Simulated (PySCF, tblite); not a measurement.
# C₆H₁₂BrFSi: geometry, infrared bands and NMR shifts

Aim: predict the infrared bands and NMR shifts of C₆H₁₂BrFSi (`CC(C)[SiH2][C@@H]1C[C@@]1(F)Br`).

Programs: tblite 0.8.0 and PySCF 2.14.0, with density-fitted response routines of our own. Each step states its level of theory. These are calculated values for one molecule in the gas phase, unless marked as measured. Atoms count from 0, in the outputs and in this text.

### 1 The molecule as given

21 atoms, charge 0, multiplicity 1; geometry from: force field or distance geometry start.

Bonds of the start (Å): C0–C1 1.54, C1–C2 1.49, C1–Si3 1.84, Si3–C4 1.83, C4–C5 1.48, C5–C6 1.49, C6–F7 1.38, C6–Br8 1.91, C6–C4 1.52, C0–H9 1.09, C0–H10 1.09, C0–H11 1.12, C1–H12 1.12, C2–H13 1.11, C2–H14 1.12, C2–H15 1.13, Si3–H16 1.48, Si3–H17 1.48, C4–H18 1.11, C5–H19 1.11, C5–H20 1.10.

### 2 Geometry optimisation with GFN2-xTB

Job settings and geometry (Å):

```
{"job": {"kind": "relax", "xc": "GFN2-xTB", "basis": "xTB"}, "charge": 0, "multiplicity": 1}
C      2.481200    -0.984800     0.202100
C      1.323800    -0.003600     0.456100
C      1.784200     1.316000    -0.073100
Si    -0.143200    -0.718500    -0.399000
C     -1.639000     0.327500    -0.417800
C     -2.339700     0.819500     0.794600
C     -2.864900    -0.399000     0.108000
F     -2.645100    -1.577100     0.798400
Br    -4.361100    -0.321800    -1.073300
H      3.238000    -0.527300    -0.428000
H      2.923700    -1.367300     1.127100
H      2.077000    -1.875100    -0.350000
H      1.201400     0.062000     1.569100
H      2.893500     1.309500    -0.181700
H      1.342000     1.544000    -1.071600
H      1.555600     2.137100     0.670000
H     -0.394700    -2.043100     0.213600
H      0.268000    -0.988100    -1.790900
H     -1.810300     0.898400    -1.349100
H     -2.962200     1.738500     0.693400
H     -1.937200     0.670000     1.810900
```

Launch:

```
$ OMP_NUM_THREADS=1 python probes_run.py task.json out
```

The driver reads the jobs from task.json and runs them one after another.

Output:

```text
step      E/eV     max force
  0    -801.32423    2.134
  1    -801.58625    0.898
  2    -801.65361    0.637
  3    -801.70680    0.511
  4    -801.76067    0.556
  5    -801.79810    0.381
  6    -801.82067    0.305
  7    -801.83831    0.331
  8    -801.85461    0.288
  9    -801.86986    0.313
 10    -801.88284    0.229
 11    -801.89262    0.214
 12    -801.90017    0.205
 13    -801.90697    0.184
 14    -801.91356    0.188
 15    -801.91972    0.225
 16    -801.92468    0.206
 17    -801.92859    0.136
 18    -801.93239    0.119
 19    -801.93659    0.187
 20    -801.94145    0.233
 21    -801.94721    0.207
 22    -801.95420    0.224
 23    -801.96283    0.229
 24    -801.97285    0.257
 25    -801.98253    0.267
 26    -801.99129    0.200
 27    -802.00028    0.236
 28    -802.01036    0.239
 29    -802.02045    0.327
 30    -802.02847    0.327
 31    -802.03830    0.321
 32    -802.04955    0.304
 33    -802.06402    0.352
 34    -802.07553    0.369
 35    -802.09234    0.287
 36    -802.10595    0.366
 37    -802.12030    0.301
 38    -802.13058    0.222
 39    -802.06471    1.051
 40    -802.13973    0.192
 41    -802.14332    0.171
 42    -802.15723    0.255
 43    -802.16206    0.226
 44    -802.17132    0.144
 45    -802.17499    0.151
 46    -802.18173    0.225
 47    -802.18738    0.245
 48    -802.19313    0.174
 49    -802.19569    0.117
 50    -802.19727    0.118
 51    -802.19870    0.093
 52    -802.20088    0.066
 53    -802.20216    0.083
 54    -802.20365    0.077
 55    -802.20469    0.076
 56    -802.20591    0.074
 57    -802.20727    0.092
 58    -802.20893    0.105
 59    -802.21047    0.077
 60    -802.21178    0.084
 61    -802.21304    0.080
 62    -802.21464    0.092
 63    -802.21657    0.102
 64    -802.21831    0.079
 65    -802.21943    0.087
 66    -802.22015    0.079
 67    -802.22084    0.052
 68    -802.22175    0.051
 69    -802.22241    0.061
 70    -802.22313    0.073
 71    -802.22372    0.053
 72    -802.22417    0.044
 73    -802.22451    0.042
 74    -802.22480    0.042
 75    -802.22504    0.039
 76    -802.22522    0.023
 77    -802.22534    0.021
 78    -802.22542    0.024
 79    -802.22550    0.020
 80    -802.22558    0.019
 81    -802.22566    0.017
 82    -802.22572    0.019
 83    -802.22577    0.016
 84    -802.22581    0.016
 85    -802.22584    0.012
 86    -802.22589    0.015
 87    -802.22594    0.018
 88    -802.22600    0.015
 89    -802.22605    0.012
 90    -802.22607    0.011
 91    -802.22610    0.010
 92    -802.22612    0.012
 93    -802.22616    0.013
 94    -802.22620    0.015
 95    -802.22625    0.014
 96    -802.22630    0.015
 97    -802.22635    0.015
 98    -802.22641    0.017
 99    -802.22647    0.021
100    -802.22656    0.027
101    -802.22668    0.030
102    -802.22681    0.025
103    -802.22694    0.023
104    -802.22708    0.023
105    -802.22726    0.028
106    -802.22747    0.032
107    -802.22773    0.042
108    -802.22800    0.040
109    -802.22834    0.047
110    -802.22881    0.060
111    -802.22959    0.079
112    -802.23054    0.081
113    -802.23143    0.078
114    -802.23210    0.066
115    -802.23266    0.043
116    -802.23323    0.049
117    -802.23441    0.057
118    -802.23546    0.062
119    -802.23615    0.057
120    -802.23414    0.212
121    -802.23681    0.050
122    -802.23714    0.044
123    -802.23756    0.089
124    -802.23813    0.035
125    -802.23832    0.035
126    -802.23875    0.048
127    -802.23898    0.039
128    -802.23929    0.037
129    -802.23986    0.033
130    -802.24027    0.043
131    -802.24058    0.043
132    -802.24089    0.033
133    -802.24103    0.046
134    -802.24122    0.037
135    -802.24141    0.026
136    -802.24169    0.028
137    -802.24180    0.029
138    -802.24199    0.029
139    -802.24213    0.023
140    -802.24230    0.027
141    -802.24246    0.036
142    -802.24263    0.033
143    -802.24279    0.026
144    -802.24297    0.025
145    -802.24309    0.022
146    -802.24320    0.030
147    -802.24336    0.027
148    -802.24355    0.034
149    -802.24376    0.040
150    -802.24396    0.029
151    -802.24406    0.029
152    -802.24417    0.022
153    -802.24424    0.019
154    -802.24430    0.013
155    -802.24433    0.014
156    -802.24438    0.015
157    -802.24443    0.017
158    -802.24450    0.019
159    -802.24458    0.017
160    -802.24465    0.017
161    -802.24471    0.019
162    -802.24478    0.020
163    -802.24486    0.015
164    -802.24494    0.017
165    -802.24501    0.020
166    -802.24508    0.021
167    -802.24513    0.020
168    -802.24516    0.015
169    -802.24518    0.007
```

The steps of the relaxation: (not every step is listed)

```
step  energy from step 0 (eV)  largest force (eV/Å)
   0                   0.0000                2.1337
   1                  -0.2620                0.8978
   2                  -0.3294                0.6366
   3                  -0.3826                0.5107
   4                  -0.4364                0.5556
   5                  -0.4739                0.3806
   6                  -0.4964                0.3046
   7                  -0.5141                0.3311
   8                  -0.5304                0.2884
  23                  -0.6386                0.2287
  38                  -0.8064                0.2218
  53                  -0.8779                0.0829
  68                  -0.8975                0.0505
  83                  -0.9015                0.0161
  98                  -0.9022                0.0173
 113                  -0.9072                0.0781
 128                  -0.9151                0.0369
 143                  -0.9186                0.0262
 158                  -0.9203                0.0191
 164                  -0.9207                0.0166
 165                  -0.9208                0.0197
 166                  -0.9209                0.0210
 167                  -0.9209                0.0198
 168                  -0.9209                0.0148
 169                  -0.9210                0.0075
```

Distances of close pairs at the start and the end, largest changes first:

```
  bond  before (Å)  after (Å)  change (Å)
Si3–C4       1.825      1.895      +0.069
C1–Si3       1.842      1.907      +0.064
C2–H15       1.131      1.088      -0.043
 C4–C6       1.519      1.482      -0.037
C0–H11       1.123      1.087      -0.036
C5–H19       1.115      1.080      -0.034
 C1–C2       1.494      1.528      +0.033
 C4–C5       1.484      1.515      +0.031
```

The final coordinates are the input of the step that follows.

### 3 Vibrational analysis with GFN2-xTB

Job settings and geometry (Å):

```
{"job": {"kind": "ir", "xc": "GFN2-xTB", "basis": "xTB"}, "charge": 0, "multiplicity": 1}
C      2.641029    -0.924701     0.293430
C      1.466972     0.047116     0.365691
C      1.788542     1.313453    -0.426491
Si    -0.121271    -0.812277    -0.246764
C     -1.578285     0.386840    -0.075200
C     -2.511064     0.278228     1.113881
C     -2.940157    -0.176624    -0.231044
F     -3.079927    -1.506448    -0.454912
Br    -4.315767     0.779975    -1.193039
H      2.818610    -1.231106    -0.734758
H      3.550905    -0.459416     0.670110
H      2.445764    -1.816859     0.883060
H      1.339673     0.335482     1.415258
H      2.708009     1.768345    -0.059993
H      1.925050     1.082706    -1.480803
H      0.991688     2.048024    -0.336494
H     -0.403971    -1.991060     0.577520
H     -0.016193    -1.176774    -1.663260
H     -1.448396     1.384736    -0.473780
H     -2.957860     1.175092     1.517463
H     -2.312272    -0.487787     1.849059
```

Output:

```text
mode    cm-1     km/mol
  1      15.8      0.86
  2      33.6      0.28
  3      64.7      1.02
  4     113.2      0.86
  5     136.7      1.03
  6     203.2      0.30
  7     215.3      0.14
  8     227.5      0.23
  9     270.2      0.57
 10     292.1     17.96
 11     304.4      2.68
 12     338.9      8.31
 13     380.7      2.90
 14     447.6     11.60
 15     499.5     64.97
 16     536.5     22.09
 17     603.3      4.77
 18     664.0     23.06
 19     702.7     16.94
 20     740.6    370.90
 21     762.1    182.53
 22     831.2     45.19
 23     913.0     15.87
 24     945.0      7.24
 25     948.2     18.88
 26     983.5     20.00
 27     993.6      0.46
 28    1017.2     59.63
 29    1037.4     17.06
 30    1047.2     37.45
 31    1074.0     34.06
 32    1125.4     39.68
 33    1133.6      1.71
 34    1178.8      1.03
 35    1230.6     48.32
 36    1277.2      2.85
 37    1301.6      0.24
 38    1367.5     65.25
 39    1414.3      2.09
 40    1427.1      0.66
 41    1446.6     47.37
 42    1500.2      0.44
 43    1508.1      2.29
 44    1511.9      2.85
 45    1515.7      5.55
 46    2251.4    352.74
 47    2258.3    146.86
 48    2917.5     43.07
 49    3008.4      1.88
 50    3012.1     96.97
 51    3026.9     12.31
 52    3033.4     73.25
 53    3035.3     23.96
 54    3039.8     28.45
 55    3050.8     14.98
 56    3080.7      8.26
 57    3094.9     10.99
```

The strongest bands and the atoms that carry them (share of the mass-weighted mode):

```
cm⁻¹  km/mol                                  atoms
 500    65.0           H17 25 %, Si3 25 %, H16 23 %
 741   370.9           H16 36 %, H17 30 %, Si3 25 %
 762   182.5                     H16 47 %, H17 44 %
1368    65.2   C6 33 %, C4 23 %, H19 20 %, H20 17 %
2251   352.7                     H17 72 %, H16 24 %
2258   146.9                     H16 73 %, H17 25 %
3012    97.0                     H10 55 %, H13 32 %
3033    73.2  H9 46 %, H11 21 %, H15 13 %, H14 11 %
```

### 4 Shielding tensors: PBE0/pcSseg-1

Same as in step 3 but for these lines:

```diff
@@ -1,2 +1,2 @@
-{"job": {"kind": "ir", "xc": "GFN2-xTB", "basis": "xTB"}, "charge": 0, "multiplicity": 1}
+{"job": {"kind": "nmr", "xc": "PBE0", "basis": "pcSseg-1"}, "charge": 0, "multiplicity": 1}
 C      2.641029    -0.924701     0.293430
```

Level: GIAO PBE0/pcSseg-1 NMR shielding, non-relativistic, gas phase.

Output:

```text
coarse grid: 79792 points
cycle   1  E = -3198.1027986679  dE = -1.902e-01  |g| = 9.172e-01  |ddm| = 4.105e+00
cycle   2  E = -3198.0428792233  dE =  5.992e-02  |g| = 9.283e-01  |ddm| = 1.072e+00
cycle   3  E = -3198.1875965914  dE = -1.447e-01  |g| = 2.235e-01  |ddm| = 7.712e-01
cycle   4  E = -3198.1961446362  dE = -8.548e-03  |g| = 6.250e-02  |ddm| = 1.885e-01
cycle   5  E = -3198.1968577445  dE = -7.131e-04  |g| = 1.273e-02  |ddm| = 6.238e-02
cycle   6  E = -3198.1969009307  dE = -4.319e-05  |g| = 2.627e-03  |ddm| = 1.663e-02
cycle   7  E = -3198.1969025365  dE = -1.606e-06  |g| = 8.958e-04  |ddm| = 3.387e-03
final grid: 168320 points
cycle   8  E = -3198.1968672436  dE = -4.557e-08  |g| = 1.027e-03  |ddm| = 2.987e-03
cycle   9  E = -3198.1968671298  dE =  1.139e-07  |g| = 1.244e-03  |ddm| = 1.860e-03
cycle  10  E = -3198.1968674871  dE = -3.573e-07  |g| = 7.247e-05  |ddm| = 1.056e-03
cycle  11  E = -3198.1968674883  dE = -1.226e-09  |g| = 1.207e-05  |ddm| = 8.057e-05
cycle  12  E = -3198.1968674883  dE = -8.640e-12  |g| = 4.390e-06  |ddm| = 1.552e-05
converged SCF energy = -3198.1968674883

GIAO shielding tensors (ppm)
atom      isotropic    diamagn.    paramagn.     s11        s22        s33       span
  0 C      165.869     246.397     -80.528    150.447    158.660    188.500     38.053
  1 C      171.570     251.225     -79.656    165.800    171.077    177.831     12.031
  2 C      165.639     248.573     -82.935    152.689    158.223    186.003     33.314
  3 Si     373.314     881.513    -508.199    345.448    357.146    417.346     71.898
  4 C      169.099     248.013     -78.915    124.428    182.865    200.003     75.575
  5 C      162.156     252.409     -90.252    127.286    162.129    197.055     69.769
  6 C       80.726     245.517    -164.790     43.646     62.961    135.572     91.927
  7 F      327.019     472.413    -145.394    211.577    300.339    469.142    257.565
  8 Br    1946.676    3121.057   -1174.381   1022.181   1842.258   2975.588   1953.407
  9 H       30.874      29.691       1.183     26.876     29.159     36.588      9.712
 10 H       30.399      28.792       1.607     25.880     27.582     37.735     11.855
 11 H       30.453      29.586       0.867     25.259     28.680     37.419     12.160
 12 H       30.579      33.956      -3.377     26.788     28.945     36.005      9.217
 13 H       30.389      30.260       0.129     25.923     27.665     37.581     11.658
 14 H       30.795      31.187      -0.392     27.251     28.831     36.304      9.053
 15 H       30.337      32.156      -1.819     24.667     30.370     35.975     11.308
 16 H       27.971      31.219      -3.249     23.317     28.655     31.940      8.623
 17 H       27.513      30.559      -3.046     23.267     27.571     31.702      8.434
 18 H       30.851      31.622      -0.771     23.284     31.731     37.536     14.252
 19 H       30.289      30.266       0.022     24.640     28.156     38.070     13.431
 20 H       30.364      30.928      -0.563     25.244     28.352     37.498     12.253
```

Wall time 2.6 min (1 thread of Intel Xeon at 2.50GHz, shared host); peak memory 1.1 GiB.

Shifts follow as δ = σ(reference) − σ, with reference shieldings (ppm) from runs at the same level and on the same kind of geometry: 1H TMS 31.72, 13C TMS 186.9, 29Si TMS 349.2, 19F CFCl3 170.9, 79Br HBr 2622. The references are single molecules in the gas phase, so shifts against H2O, NH3, PH3, H3PO4 or CFCl3 are not on the usual liquid scales and can be off by tens of ppm. Atoms listed in one row are averaged.

```
        atoms                                   environment  σ (ppm)  δ (ppm)  δ scaled to CDCl3
           C6  three-membered-ring carbon bearing a halogen     80.7    106.2               86.9
           C5                    three-membered-ring carbon    162.2     24.8               22.3
           C2                                 methyl carbon    165.6     21.3               18.9
           C0                                 methyl carbon    165.9     21.1               18.6
           C4                    three-membered-ring carbon    169.1     17.8               15.5
           C1                           sp3 CH bonded to Si    171.6     15.4               13.1
          H17           hydrogen on a silicon bonded to 2 C    27.51     4.20                  –
          H16           hydrogen on a silicon bonded to 2 C    27.97     3.75                  –
          H19      hydrogen on a three-membered-ring carbon    30.29     1.43               1.45
          H20      hydrogen on a three-membered-ring carbon    30.36     1.35               1.38
H13, H14, H15                   hydrogen on a methyl carbon    30.51     1.21               1.25
 H9, H10, H11                   hydrogen on a methyl carbon    30.58     1.14               1.18
          H12            hydrogen on an sp3 CH bonded to Si    30.58     1.14               1.18
          H18      hydrogen on a three-membered-ring carbon    30.85     0.87               0.92
          Si3                    silicon bonded to 2 C, 2 H    373.3    -24.2                  –
           F7                     fluorine on an sp3 carbon    327.0   -156.1                  –
          Br8                           bromine bonded to C     1947      675                  –
```

The scaled column applies a straight-line fit of computed shieldings to shifts measured in CDCl3, with any fitted terms for Cl, Br or S neighbours, and one for carbons that bear F (root-mean-square error 0.16 ppm for H, 1.9 ppm for C).

The run also stored atomic charges by several schemes (e):

```
atoms  Mulliken    IAO  Hirshfeld  ESP fit
   C0     -0.23  -0.41      -0.12    -0.51
   C1     -0.62  -0.36      -0.10     0.29
   C2     -0.24  -0.41      -0.12    -0.48
  Si3      0.75   0.76       0.34     0.21
   C4     -0.50  -0.43      -0.14    -0.24
   C5     -0.13  -0.30      -0.10    -0.27
   C6      0.17   0.25       0.09     0.03
   F7     -0.26  -0.28      -0.08    -0.10
  Br8     -0.11  -0.03      -0.04    -0.06
```

Mayer bond orders: C0–C1 1.04, C1–C2 1.03, C1–Si3 0.89, Si3–C4 0.79, C4–C5 0.92, C5–C6 0.93, C6–F7 0.94, C6–Br8 1.01, C6–C4 0.90.

Ring of atoms C4, C5, C6: NICS(0) -38.1, NICS(1) -7.2, NICS(1)zz -16.5 ppm (means of both faces).

In rings of three or four atoms NICS is ruled by the nearby σ bonds, so it says little on aromaticity.

### 5 Results

| quantity | value |
| --- | --- |
| strongest single infrared mode (GFN2-xTB) | 741 cm⁻¹, 371 km/mol |
| zero-point energy (GFN2-xTB) | 101.6 kcal/mol |
| 13C shifts against TMS (PBE0/pcSseg-1) | 106.2, 24.8, 21.3, 21.1, 17.8, 15.4 ppm |
| 1H shifts against TMS (PBE0/pcSseg-1, means over atoms taken as alike) | 4.20, 3.75, 1.43, 1.35, 1.21, 1.14, 1.14, 0.87 ppm |
| 29Si shifts against TMS (PBE0/pcSseg-1) | -24.2 ppm |
| 19F shifts against CFCl3 (PBE0/pcSseg-1) | -156.1 ppm |
| 79Br shifts against HBr (PBE0/pcSseg-1) | 675 ppm |

What this shows: Relaxing lowered the energy by 0.921 eV in 169 steps; the close pair that moved most is Si3–C4, from 1.825 to 1.895 Å. All 57 modes are real, so the xTB geometry is a minimum. The strongest single mode, at 741 cm⁻¹, is spread over several atoms, H16, H17, Si3 among them. GFN2-xTB is a fitted tight-binding method: band positions and strengths are rough. Its intensities can rank the bands wrongly. C6 stands next to heavy halogen, whose spin-orbit shielding this run leaves out, so the computed shift lies too far downfield, most of all for carbon beside Br or I. C6 (three-membered-ring carbon bearing a halogen) lies farthest downfield among carbon, at 106.2 ppm; pulled downfield by the heteroatom. At PBE0/pcSseg-1: Shielding is most anisotropic at Br8 (span 1953 ppm, paramagnetic term -1174 ppm). Spin-orbit coupling is left out, which matters for shieldings and couplings at and beside the heavy atoms.
